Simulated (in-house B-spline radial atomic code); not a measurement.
# Lv²⁺: excited configurations

Wanted: excitation energies of Lv²⁺ as differences of total energies (ΔSCF).

The numbers are computed with in-house B-spline radial atomic code version 1 (Dirac-Hartree-Fock, average of configuration, Fermi nucleus, basis-set limit), except any that are marked as measured or tabulated.

## Step 1: The system

| Quantity | Value |
| --- | --- |
| element | livermorium (Z = 116) |
| charge | +2 |
| electrons | 114 |
| configuration | [Rn] 5f14 6d10 7s2 7p2 |
| Hamiltonian | Dirac-Coulomb |
| nucleus | Fermi, rms radius 6.123 fm |

Outer shells as boxes (Hund's rule):

[Rn] 5f14 6d10 7s2 7p2
```
[Rn] core
5f [↑↓][↑↓][↑↓][↑↓][↑↓][↑↓][↑↓]
6d [↑↓][↑↓][↑↓][↑↓][↑↓]
7s [↑↓]
7p [↑ ][↑ ][  ]
```

The boxes draw the filling by Hund's rule, which heavy ions in jj coupling don't follow; these runs average over all states of the configuration.

The configuration is taken from the isoelectronic series, and need not be the lowest at this charge.

The run's settings:

```ini
Z = 116
electrons = 114.0
configuration = [Rn] 5f14 6d10 7s2 7p2
hamiltonian = dirac
method = hf
spin_polarised = False
nucleus = fermi
rms_radius = 6.122588435307758
mass_number = 293
atomic_mass = 293.204583
speed_of_light = 137.035999084
```

From the earlier run of the reference: total energy -52205.456296 hartree. Levels, eight at most:

```csv
orbital,occupation,energy (eV),<r> (bohr)
5f5/2,6,-164.31,0.6349
5f7/2,8,-155.52,0.6493
6p3/2,4,-115.51,1.114
6d3/2,4,-53.879,1.344
6d5/2,6,-48.156,1.429
7s1/2,2,-42.918,1.931
7p1/2,0.666667,-30.612,2.210
7p3/2,1.33333,-21.567,2.852
```

## Step 2: [Rn] 5f14 6d9 7s2 7p2 9d1

Settings: those of step 1 with these lines changed.

```diff
@@ -2,3 +2,3 @@
 electrons = 114.0
-configuration = [Rn] 5f14 6d10 7s2 7p2
+configuration = [Rn] 5f14 6d9 7s2 7p2 9d1
 hamiltonian = dirac
```

Main fields of the result record, rounded:

```text
status: converged
iterations: 10
energy [hartree]: {"total": -52203.8312957, "kinetic": 77751.7834887, "nuclear": -147444.576251, "coulomb": 18210.9805179, "exact_exchange": -722.019051208}
breit [hartree]: {"gaunt": 102.3065, "retardation": -10.19722, "frequency_dependence": -2.971778}
qed [hartree]: {"uehling": -40.72871, "wichmann_kroll": 2.615459}
recoil [hartree]: 0.04421168
orbitals [hartree, bohr; first row names the columns]:
  - ["name", "occ", "eps", "<r>"]
  - ["1s1/2", 2.0, -7796.4689, 0.0091518]
  - ["2s1/2", 2.0, -1622.9745, 0.037476]
  - ["2p1/2", 2.0, -1584.548, 0.028698]
  - ["2p3/2", 4.0, -1094.8814, 0.042825]
  - ["3s1/2", 2.0, -443.90507, 0.10001]
  - ["3p1/2", 2.0, -424.50947, 0.092045]
  - ["3p3/2", 4.0, -304.59967, 0.11715]
  - ["3d3/2", 4.0, -273.78699, 0.099762]
  - ["3d5/2", 6.0, -254.40166, 0.10643]
  - ["4s1/2", 2.0, -132.35113, 0.21485]
  - ["4p1/2", 2.0, -122.6084, 0.20995]
  - ["4p3/2", 4.0, -87.746309, 0.25451]
  - ["4d3/2", 4.0, -72.482118, 0.24566]
  - ["4d5/2", 6.0, -67.063261, 0.2573]
  - ["5s1/2", 2.0, -37.505761, 0.42481]
  - ["5p1/2", 2.0, -32.971648, 0.4302]
  - ["5p3/2", 4.0, -22.810551, 0.51469]
  - ["4f5/2", 6.0, -47.117804, 0.23631]
  - ["4f7/2", 8.0, -45.52414, 0.24168]
  - ["5d3/2", 4.0, -16.097825, 0.54069]
  - ["5d5/2", 6.0, -14.668042, 0.56507]
  - ["6s1/2", 2.0, -8.9087861, 0.85029]
  - ["6p1/2", 2.0, -7.1019058, 0.89681]
  - ["6p3/2", 4.0, -4.665389, 1.1064]
  - ["5f5/2", 6.0, -6.5024561, 0.63413]
  - ["5f7/2", 8.0, -6.1794601, 0.64851]
  - ["6d3/2", 3.6, -2.392675, 1.3209]
  - ["6d5/2", 5.4, -2.1760805, 1.3987]
  - ["7s1/2", 2.0, -1.9194777, 1.8735]
  - ["7p1/2", 0.66667, -1.4429939, 2.106]
  - ["7p3/2", 1.3333, -1.054151, 2.6418]
  - ["9d3/2", 0.4, -0.16444917, 12.855]
  - ["9d5/2", 0.6, -0.16150532, 13.117]
sum_r [bohr^k]: {"-1": 1272.374, "1": 70.1861, "2": 253.412}
energy_minus_base [hartree]: 1.62500046
```

Wall time 2 s (1 thread, shared host).

energy_minus_base is the energy less that of the reference run.

## Step 3: Run with [Rn] 5f14 6d10 7s2 7p1 9g1

Settings: those of step 2 with these lines changed.

```diff
@@ -2,3 +2,3 @@
 electrons = 114.0
-configuration = [Rn] 5f14 6d9 7s2 7p2 9d1
+configuration = [Rn] 5f14 6d10 7s2 7p1 9g1
 hamiltonian = dirac
```

Results of the run:

```text
status: converged
iterations: 9
energy [hartree]: {"total": -52204.6189261, "kinetic": 77751.4788187, "nuclear": -147459.012173, "coulomb": 18225.6970519, "exact_exchange": -722.782623752}
breit [hartree]: {"gaunt": 102.3038, "retardation": -10.19696, "frequency_dependence": -2.971487}
qed [hartree]: {"uehling": -40.72787, "wichmann_kroll": 2.615401}
recoil [hartree]: 0.04421278
orbitals [hartree, bohr; first row names the columns]:
  - ["name", "occ", "eps", "<r>"]
  - ["1s1/2", 2.0, -7796.337, 0.0091518]
  - ["2s1/2", 2.0, -1622.8345, 0.037476]
  - ["2p1/2", 2.0, -1584.4092, 0.028698]
  - ["2p3/2", 4.0, -1094.741, 0.042825]
  - ["3s1/2", 2.0, -443.76619, 0.10001]
  - ["3p1/2", 2.0, -424.37024, 0.092046]
  - ["3p3/2", 4.0, -304.4613, 0.11715]
  - ["3d3/2", 4.0, -273.64873, 0.099762]
  - ["3d5/2", 6.0, -254.26344, 0.10643]
  - ["4s1/2", 2.0, -132.21451, 0.21485]
  - ["4p1/2", 2.0, -122.47202, 0.20995]
  - ["4p3/2", 4.0, -87.610062, 0.25452]
  - ["4d3/2", 4.0, -72.347383, 0.24566]
  - ["4d5/2", 6.0, -66.928408, 0.25729]
  - ["5s1/2", 2.0, -37.372098, 0.42483]
  - ["5p1/2", 2.0, -32.839111, 0.43022]
  - ["5p3/2", 4.0, -22.677885, 0.51471]
  - ["4f5/2", 6.0, -46.982246, 0.23631]
  - ["4f7/2", 8.0, -45.388582, 0.24169]
  - ["5d3/2", 4.0, -15.967659, 0.5403]
  - ["5d5/2", 6.0, -14.537822, 0.56463]
  - ["6s1/2", 2.0, -8.7854904, 0.85224]
  - ["6p1/2", 2.0, -6.9904294, 0.90003]
  - ["6p3/2", 4.0, -4.5770668, 1.1131]
  - ["5f5/2", 6.0, -6.3732234, 0.63483]
  - ["5f7/2", 8.0, -6.0501657, 0.64925]
  - ["6d3/2", 4.0, -2.3058032, 1.3358]
  - ["6d5/2", 6.0, -2.0966582, 1.4189]
  - ["7s1/2", 2.0, -1.8677277, 1.8968]
  - ["7p1/2", 0.33333, -1.4210231, 2.1525]
  - ["7p3/2", 0.66667, -1.0644402, 2.7097]
  - ["9g7/2", 0.44444, -0.055722529, 37.013]
  - ["9g9/2", 0.55556, -0.055735451, 37.001]
sum_r [bohr^k]: {"-1": 1272.499, "1": 93.41573, "2": 1605.441}
energy_minus_base [hartree]: 0.837369996
```

It took 6.1 s on 1 thread, shared host.

## Step 4: [Rn] 5f13 6d10 7s2 7p2 8g1

Settings: those of step 3 with these lines changed.

```diff
@@ -2,3 +2,3 @@
 electrons = 114.0
-configuration = [Rn] 5f14 6d10 7s2 7p1 9g1
+configuration = [Rn] 5f13 6d10 7s2 7p2 8g1
 hamiltonian = dirac
```

Results of the run:

```text
status: converged
iterations: 10
energy [hartree]: {"total": -52199.9420456, "kinetic": 77750.241935, "nuclear": -147397.157899, "coulomb": 18167.9037774, "exact_exchange": -720.929859171}
breit [hartree]: {"gaunt": 102.3196, "retardation": -10.19934, "frequency_dependence": -2.972464}
qed [hartree]: {"uehling": -40.73006, "wichmann_kroll": 2.615545}
recoil [hartree]: 0.04421628
orbitals [hartree, bohr; first row names the columns]:
  - ["name", "occ", "eps", "<r>"]
  - ["1s1/2", 2.0, -7796.8887, 0.0091518]
  - ["2s1/2", 2.0, -1623.4206, 0.037476]
  - ["2p1/2", 2.0, -1584.9865, 0.028699]
  - ["2p3/2", 4.0, -1095.3334, 0.042825]
  - ["3s1/2", 2.0, -444.38952, 0.10001]
  - ["3p1/2", 2.0, -424.99026, 0.092046]
  - ["3p3/2", 4.0, -305.08371, 0.11715]
  - ["3d3/2", 4.0, -274.26721, 0.099762]
  - ["3d5/2", 6.0, -254.88391, 0.10643]
  - ["4s1/2", 2.0, -132.82402, 0.21483]
  - ["4p1/2", 2.0, -123.0815, 0.20993]
  - ["4p3/2", 4.0, -88.210053, 0.25447]
  - ["4d3/2", 4.0, -72.947647, 0.24561]
  - ["4d5/2", 6.0, -67.526774, 0.25723]
  - ["5s1/2", 2.0, -37.931296, 0.42436]
  - ["5p1/2", 2.0, -33.390978, 0.42963]
  - ["5p3/2", 4.0, -23.190643, 0.5135]
  - ["4f5/2", 6.0, -47.580874, 0.23648]
  - ["4f7/2", 8.0, -45.986542, 0.24186]
  - ["5d3/2", 4.0, -16.451295, 0.53841]
  - ["5d5/2", 6.0, -15.010901, 0.56238]
  - ["6s1/2", 2.0, -9.1595318, 0.84528]
  - ["6p1/2", 2.0, -7.3431554, 0.8907]
  - ["6p3/2", 4.0, -4.8552869, 1.0955]
  - ["5f5/2", 5.5714, -6.8426627, 0.62859]
  - ["5f7/2", 7.4286, -6.51455, 0.64239]
  - ["6d3/2", 4.0, -2.5192777, 1.3003]
  - ["6d5/2", 6.0, -2.2895884, 1.3768]
  - ["7s1/2", 2.0, -1.999299, 1.8513]
  - ["7p1/2", 0.66667, -1.512848, 2.0785]
  - ["7p3/2", 1.3333, -1.1115511, 2.6131]
  - ["8g7/2", 0.44444, -0.070605591, 28.488]
  - ["8g9/2", 0.55556, -0.070631117, 28.474]
sum_r [bohr^k]: {"-1": 1271.966, "1": 85.89181, "2": 981.4863}
energy_minus_base [hartree]: 5.5142505
```

Run time: 4.1 s. Hardware: 1 thread, shared host.

## Step 5: Configuration [Xe] 4f14 5d9 5f14 6s2 6p6 6d10 7s2 7p2 10f1

Settings: those of step 4 with these lines changed.

```diff
@@ -2,3 +2,3 @@
 electrons = 114.0
-configuration = [Rn] 5f13 6d10 7s2 7p2 8g1
+configuration = [Xe] 4f14 5d9 5f14 6s2 6p6 6d10 7s2 7p2 10f1
 hamiltonian = dirac
```

Results of the run:

```text
status: converged
iterations: 10
energy [hartree]: {"total": -52191.0781287, "kinetic": 77740.3229629, "nuclear": -147369.604747, "coulomb": 18158.114021, "exact_exchange": -719.910365498}
breit [hartree]: {"gaunt": 102.2865, "retardation": -10.194, "frequency_dependence": -2.972117}
qed [hartree]: {"uehling": -40.73106, "wichmann_kroll": 2.615608}
recoil [hartree]: 0.04423164
orbitals [hartree, bohr; first row names the columns]:
  - ["name", "occ", "eps", "<r>"]
  - ["1s1/2", 2.0, -7797.1335, 0.0091518]
  - ["2s1/2", 2.0, -1623.6396, 0.037476]
  - ["2p1/2", 2.0, -1585.2152, 0.028698]
  - ["2p3/2", 4.0, -1095.5415, 0.042824]
  - ["3s1/2", 2.0, -444.52349, 0.1]
  - ["3p1/2", 2.0, -425.13211, 0.092041]
  - ["3p3/2", 4.0, -305.21013, 0.11714]
  - ["3d3/2", 4.0, -274.40451, 0.099758]
  - ["3d5/2", 6.0, -255.01574, 0.10643]
  - ["4s1/2", 2.0, -132.92648, 0.21482]
  - ["4p1/2", 2.0, -123.1825, 0.20993]
  - ["4p3/2", 4.0, -88.311679, 0.25445]
  - ["4d3/2", 4.0, -73.042923, 0.24583]
  - ["4d5/2", 6.0, -67.621292, 0.25748]
  - ["5s1/2", 2.0, -37.978501, 0.42406]
  - ["5p1/2", 2.0, -33.422699, 0.42926]
  - ["5p3/2", 4.0, -23.19969, 0.51312]
  - ["4f5/2", 6.0, -47.687768, 0.23618]
  - ["4f7/2", 8.0, -46.093092, 0.24155]
  - ["5d3/2", 3.6, -16.525168, 0.54051]
  - ["5d5/2", 5.4, -15.083556, 0.56471]
  - ["5f5/2", 6.0, -6.8522129, 0.6279]
  - ["5f7/2", 8.0, -6.521682, 0.64164]
  - ["6s1/2", 2.0, -9.1692723, 0.84448]
  - ["6p1/2", 2.0, -7.351375, 0.88974]
  - ["6p3/2", 4.0, -4.8564702, 1.0942]
  - ["6d3/2", 4.0, -2.5171725, 1.2961]
  - ["6d5/2", 6.0, -2.2866696, 1.3724]
  - ["7s1/2", 2.0, -1.9937782, 1.8509]
  - ["7p1/2", 0.66667, -1.5074257, 2.0785]
  - ["7p3/2", 1.3333, -1.1068533, 2.614]
  - ["10f5/2", 0.42857, -0.07826887, 26.619]
  - ["10f7/2", 0.57143, -0.078113286, 26.692]
sum_r [bohr^k]: {"-1": 1271.728, "1": 84.11005, "2": 869.0307}
energy_minus_base [hartree]: 14.3781674
```

Run time: 3.6 s. Hardware: 1 thread, shared host.

## Step 6: Configuration [Xe] 4f14 5d9 5f14 6s2 6p6 6d10 7s2 7p2 11s1

Settings: those of step 5 with these lines changed.

```diff
@@ -2,3 +2,3 @@
 electrons = 114.0
-configuration = [Xe] 4f14 5d9 5f14 6s2 6p6 6d10 7s2 7p2 10f1
+configuration = [Xe] 4f14 5d9 5f14 6s2 6p6 6d10 7s2 7p2 11s1
 hamiltonian = dirac
```

Results of the run:

```text
status: converged
iterations: 10
energy [hartree]: {"total": -52191.1269375, "kinetic": 77740.415889, "nuclear": -147371.656723, "coulomb": 18160.0241276, "exact_exchange": -719.910231298}
breit [hartree]: {"gaunt": 102.2866, "retardation": -10.19401, "frequency_dependence": -2.972113}
qed [hartree]: {"uehling": -40.73112, "wichmann_kroll": 2.615611}
recoil [hartree]: 0.04423174
orbitals [hartree, bohr; first row names the columns]:
  - ["name", "occ", "eps", "<r>"]
  - ["1s1/2", 2.0, -7797.1162, 0.0091518]
  - ["2s1/2", 2.0, -1623.6225, 0.037476]
  - ["2p1/2", 2.0, -1585.1981, 0.028698]
  - ["2p3/2", 4.0, -1095.5244, 0.042824]
  - ["3s1/2", 2.0, -444.50657, 0.1]
  - ["3p1/2", 2.0, -425.11515, 0.092041]
  - ["3p3/2", 4.0, -305.19319, 0.11714]
  - ["3d3/2", 4.0, -274.38754, 0.099758]
  - ["3d5/2", 6.0, -254.99879, 0.10643]
  - ["4s1/2", 2.0, -132.90959, 0.21482]
  - ["4p1/2", 2.0, -123.16558, 0.20993]
  - ["4p3/2", 4.0, -88.29476, 0.25445]
  - ["4d3/2", 4.0, -73.025993, 0.24583]
  - ["4d5/2", 6.0, -67.604364, 0.25748]
  - ["5s1/2", 2.0, -37.96166, 0.42406]
  - ["5p1/2", 2.0, -33.405798, 0.42927]
  - ["5p3/2", 4.0, -23.18281, 0.51312]
  - ["4f5/2", 6.0, -47.670832, 0.23618]
  - ["4f7/2", 8.0, -46.076156, 0.24155]
  - ["5d3/2", 3.6, -16.508269, 0.54051]
  - ["5d5/2", 5.4, -15.066668, 0.56471]
  - ["5f5/2", 6.0, -6.8353184, 0.62791]
  - ["5f7/2", 8.0, -6.5047924, 0.64165]
  - ["6s1/2", 2.0, -9.152661, 0.84448]
  - ["6p1/2", 2.0, -7.3346592, 0.88975]
  - ["6p3/2", 4.0, -4.8398445, 1.0942]
  - ["6d3/2", 4.0, -2.5003738, 1.296]
  - ["6d5/2", 6.0, -2.2698656, 1.3723]
  - ["7s1/2", 2.0, -1.9772288, 1.8502]
  - ["7p1/2", 0.66667, -1.4904246, 2.0781]
  - ["7p3/2", 1.3333, -1.0896922, 2.6134]
  - ["11s1/2", 1.0, -0.12698282, 17.827]
sum_r [bohr^k]: {"-1": 1271.746, "1": 75.2729, "2": 417.2732}
energy_minus_base [hartree]: 14.3293586
```

Run time: 3.3 s. Hardware: 1 thread, shared host.

## Step 7: Configuration [Xe] 4f14 5d10 5f14 6s2 6p5 6d10 7s2 7p3

Settings: those of step 6 with these lines changed.

```diff
@@ -2,3 +2,3 @@
 electrons = 114.0
-configuration = [Xe] 4f14 5d9 5f14 6s2 6p6 6d10 7s2 7p2 11s1
+configuration = [Xe] 4f14 5d10 5f14 6s2 6p5 6d10 7s2 7p3
 hamiltonian = dirac
```

Results of the run:

```text
status: converged
iterations: 10
energy [hartree]: {"total": -52201.4712787, "kinetic": 77746.2331797, "nuclear": -147455.5528, "coulomb": 18229.5316727, "exact_exchange": -721.683331224}
breit [hartree]: {"gaunt": 102.291, "retardation": -10.19534, "frequency_dependence": -2.970814}
qed [hartree]: {"uehling": -40.72727, "wichmann_kroll": 2.615342}
recoil [hartree]: 0.04422778
orbitals [hartree, bohr; first row names the columns]:
  - ["name", "occ", "eps", "<r>"]
  - ["1s1/2", 2.0, -7796.3582, 0.0091518]
  - ["2s1/2", 2.0, -1622.8356, 0.037476]
  - ["2p1/2", 2.0, -1584.4128, 0.028698]
  - ["2p3/2", 4.0, -1094.7391, 0.042824]
  - ["3s1/2", 2.0, -443.75509, 0.10001]
  - ["3p1/2", 2.0, -424.35879, 0.092046]
  - ["3p3/2", 4.0, -304.44891, 0.11715]
  - ["3d3/2", 4.0, -273.63827, 0.099761]
  - ["3d5/2", 6.0, -254.25268, 0.10643]
  - ["4s1/2", 2.0, -132.19876, 0.21485]
  - ["4p1/2", 2.0, -122.45533, 0.20995]
  - ["4p3/2", 4.0, -87.592789, 0.25452]
  - ["4d3/2", 4.0, -72.332089, 0.24565]
  - ["4d5/2", 6.0, -66.913234, 0.25728]
  - ["5s1/2", 2.0, -37.347404, 0.42482]
  - ["5p1/2", 2.0, -32.812753, 0.43046]
  - ["5p3/2", 4.0, -22.649136, 0.51514]
  - ["4f5/2", 6.0, -46.967431, 0.2363]
  - ["4f7/2", 8.0, -45.373889, 0.24168]
  - ["5d3/2", 4.0, -15.938434, 0.53971]
  - ["5d5/2", 6.0, -14.509957, 0.56405]
  - ["5f5/2", 6.0, -6.3359299, 0.63291]
  - ["5f7/2", 8.0, -6.0141474, 0.64714]
  - ["6s1/2", 2.0, -8.6668593, 0.84803]
  - ["6p1/2", 1.6667, -6.9085505, 0.8938]
  - ["6p3/2", 3.3333, -4.473706, 1.1008]
  - ["6d3/2", 4.0, -2.1532458, 1.3221]
  - ["6d5/2", 6.0, -1.9243295, 1.4012]
  - ["7s1/2", 2.0, -1.7027879, 1.8929]
  - ["7p1/2", 1.0, -1.2163962, 2.1378]
  - ["7p3/2", 2.0, -0.83875794, 2.7514]
sum_r [bohr^k]: {"-1": 1272.469, "1": 60.2233, "2": 73.4258}
energy_minus_base [hartree]: 3.98501745
```

Run time: 1.7 s. Hardware: 1 thread, shared host.

## Step 8: The excitation energies

| net move | configuration | energy above the reference (eV) | largest <r> (bohr) |
| --- | --- | --- | --- |
| 7p → 9g | [Rn] 5f14 6d10 7s2 7p1 9g1 | 22.786 | 37.0 |
| 6d → 9d | [Rn] 5f14 6d9 7s2 7p2 9d1 | 44.219 | 13.1 |
| 6p → 7p | [Xe] 4f14 5d10 5f14 6s2 6p5 6d10 7s2 7p3 | 108.44 | 2.75 |
| 5f → 8g | [Rn] 5f13 6d10 7s2 7p2 8g1 | 150.05 | 28.5 |
| 5d → 11s | [Xe] 4f14 5d9 5f14 6s2 6p6 6d10 7s2 7p2 11s1 | 389.92 | 17.8 |
| 5d → 10f | [Xe] 4f14 5d9 5f14 6s2 6p6 6d10 7s2 7p2 10f1 | 391.25 | 26.7 |

Quantum defects of the promoted electron, δ = n − ζ/√(−2ε) with ζ = 3 and ε its orbital energy in hartree:

| promotion | δ |
| --- | --- |
| 7p → 9g | 0.014 |
| 6d → 9d | 3.741 |
| 5f → 8g | 0.017 |
| 5d → 11s | 5.047 |
| 5d → 10f | 2.413 |

What this shows: The energies run from 22.786 eV (7p → 9g) to 391.25 eV (5d → 10f). Of those tabulated, the defect is largest for 11s (5.05) and least for 9g (0.01): low angular momentum penetrates the core, high angular momentum stays outside it. Two partly filled shells share a symmetry and can mix in the average, which may lower the energy, for: 6d → 9d; 6p → 7p. These are averages over configurations, without correlation, not spectroscopic levels.
